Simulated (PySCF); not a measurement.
# InNH2F2 (SMILES [NH2][In]([F])[F]): levels of theory compared

Aim: a comparison of 3 runs (M06-2X/def2-SVP, MP2/STO-3G, CCSD/def2-SVPD) of InNH2F2. The job is set up through a Python script.

The calculation is run with PySCF 2.14.0.

## (1) The structure to begin with

InNH2F2: 6 atoms, total charge 0, spin state singlet. SMILES: `[NH2][In]([F])[F]`. The shape is that of a PBE0-D4/def2-TZVP optimisation.

Bond lengths: N1–In2 1.998 Å, In2–F3 1.935 Å, In2–F4 1.935 Å, N1–H5 1.011 Å, N1–H6 1.011 Å. Angles: N1–In2–F3 124.1°, N1–In2–F4 124.1°, F3–In2–F4 111.4°, In2–N1–H5 114.2°, In2–N1–H6 114.2°, H5–N1–H6 109.1°.

## (2) Energy and gradient at M06-2X/def2-SVP (core potential) (run 1)

job.py

```python
# [NH2][In]([F])[F]
from pyscf import gto, dft

molecule = gto.M(
    atom='''
N     -0.491140     2.182823    -0.530257
In     0.512872    -1.409169     0.054991
F      3.520371    -2.428109     1.868939
F     -1.166717    -4.281552    -1.461703
H      0.059904     3.385066     0.849243
H     -2.355733     2.429999    -0.868329
''',
    ecp={'In': 'def2-svp'},
    charge=0,
    max_memory=1860,
    basis='def2-svp',
    spin=0,
    verbose=4,
    unit='bohr',
)

myscf = dft.RKS(molecule)
myscf.xc = 'm06-2x'
myscf.conv_tol = 1e-10
myscf.grids.level = 5
myscf.kernel()
if not myscf.converged:
    myscf = myscf.newton().run(myscf.mo_coeff, myscf.mo_occ)

energy = myscf.e_tot
print(f'total energy: {energy:.8f} hartree')
grad = myscf.nuc_grad_method().kernel()
dip = myscf.dip_moment()
pop, q = myscf.mulliken_pop()
```

The run is started by

```sh
$ OMP_NUM_THREADS=1 python job.py
```

Standard output:

```text
PySCF version 2.14.0

[... 79 lines left out ...]
converged SCF energy = -445.454561353085
total energy: -445.45456135 hartree
[... 13 lines left out ...]
Dipole moment(X, Y, Z, Debye): -1.85425,  3.42225,  0.70293
[... 85 lines left out ...]
charge of    5H =      0.15340
```

Wall time 50 s (1 thread of Intel Xeon at 2.70GHz, shared host); peak memory 0.77 GiB.

## (3) Energy and forces at MP2/STO-3G (run 2)

calc.py

```python
import pyscf.grad
from pyscf import gto, scf, mp

mol = gto.M(
    atom='''
N     -0.491140     2.182823    -0.530257
In     0.512872    -1.409169     0.054991
F      3.520371    -2.428109     1.868939
F     -1.166717    -4.281552    -1.461703
H      0.059904     3.385066     0.849243
H     -2.355733     2.429999    -0.868329
''',
    max_memory=1860,
    unit='bohr',
    basis='sto-3g',
    verbose=4,
    charge=0,
)

calc0 = scf.RHF(mol)
calc0.conv_tol = 1e-10
calc0.kernel()
if not calc0.converged:
    calc0 = calc0.newton().run(calc0.mo_coeff, calc0.mo_occ)

pt = mp.MP2(calc0, frozen=21).run()
e_final = pt.e_tot
print('Final energy', e_final)
grad = pt.Gradients().kernel()
calc0.analyze()
```

The run is started by

```sh
$ OMP_NUM_THREADS=1 python calc.py
```

Standard output:

```text
PySCF version 2.14.0

[... 82 lines left out ...]
Total Energy =                       -5933.870107999639913
[... 8 lines left out ...]
MO #2   energy= -146.028454631677  occ= 2
[... 6 lines left out ...]
MO #9   energy= -24.7370988494942  occ= 2
[... 6 lines left out ...]
MO #16  energy= -16.5966118726028  occ= 2
[... 6 lines left out ...]
MO #23  energy= -1.33485929388923  occ= 2
[... 6 lines left out ...]
MO #30  energy= -0.540940683131451 occ= 2
[... 6 lines left out ...]
MO #37  energy= -0.318081518672047 occ= 2
[... 6 lines left out ...]
MO #44  energy= 0.773729945860362  occ= 0
[... 53 lines left out ...]
Dipole moment(X, Y, Z, Debye): -1.20807,  1.27712,  0.98761
```

It took 8.4 s on 1 thread of Intel Xeon at 2.70GHz, shared host; peak memory 0.2 GiB.

## (4) A single-point energy at CCSD/def2-SVPD (core potential) (run 3)

geometry.xyz

```xyz
6

N     -0.259900     1.155100    -0.280600
In     0.271400    -0.745700     0.029100
F      1.862900    -1.284900     0.989000
F     -0.617400    -2.265700    -0.773500
H      0.031700     1.791300     0.449400
H     -1.246600     1.285900    -0.459500
```

input.py

```python
# [NH2][In]([F])[F]
from pyscf import gto, scf, cc

system = gto.M(
    atom='geometry.xyz',
    spin=0,
    ecp={'In': 'def2-svp'},
    verbose=4,
    max_memory=1860,
    basis='def2-svpd',
)

hf = scf.RHF(system)
hf.conv_tol = 1e-10
hf.kernel()
if not hf.converged:
    hf = hf.newton().run(hf.mo_coeff, hf.mo_occ)

mycc = cc.CCSD(hf, frozen=7)
mycc.kernel()
e_final = mycc.e_tot
print(f'total energy: {e_final:.8f} hartree')
dip = hf.dip_moment()
pop, q = hf.mulliken_pop()
```

The run is started by

```sh
$ OMP_NUM_THREADS=1 python input.py
```

Standard output:

```text
PySCF version 2.14.0

[... 64 lines left out ...]
converged SCF energy = -443.570484649675
[... 12 lines left out ...]
Init t2, MP2 energy = -444.253415929692  E_corr(MP2) -0.682931280016394
[... 13 lines left out ...]
CCSD converged
[... 1 line left out ...]
total energy: -444.26332477 hartree
Dipole moment(X, Y, Z, Debye): -1.87769,  3.44593,  0.72252
[... 121 lines left out ...]
charge of    5H =     -0.00525
```

Run time: 73 s. Hardware: 1 thread of Intel Xeon at 2.70GHz, shared host; peak memory 1.1 GiB.

## (5) Overview of the runs

```
run                             level  core potential  integration grid   energy (Eh)  dipole moment (D) of the reference  HOMO energy (eV)  LUMO energy (eV)  wall time
  1  M06-2X/def2-SVP (core potential)        def2-svp                 5   -445.454561                                3.96             -9.55             -1.17       50 s
  2                        MP2/STO-3G               –                 –  -5933.981004                                2.02             -7.81              6.69      8.4 s
  3   CCSD/def2-SVPD (core potential)        def2-svp                 –   -444.263325                                3.99            -11.98              0.35       73 s
```

## (6) Outcome

| quantity | value |
| --- | --- |
| run 3: total energy | -444.26332 Eh |
| run 3: dipole moment (Hartree–Fock density) | 3.99 D |
| run 3: HOMO energy (Hartree–Fock orbitals) | -11.98 eV |
| run 3: LUMO energy (Hartree–Fock orbitals) | 0.35 eV |
| run 3: HOMO–LUMO gap (Hartree–Fock orbitals) | 12.32 eV |
| run 3: correlation energy (7 core orbitals frozen) | -692.8 mEh |
| run 3: T1 diagnostic | 0.016 |

**Reading.** Some runs of one species differ in core potentials or relativity; totals across that change don't compare. In run 2 the basis is minimal, so the values are rough. In run 2 relativity is left out where basis or elements ask for it. All runs together took 2.2 min, the longest 73 s.
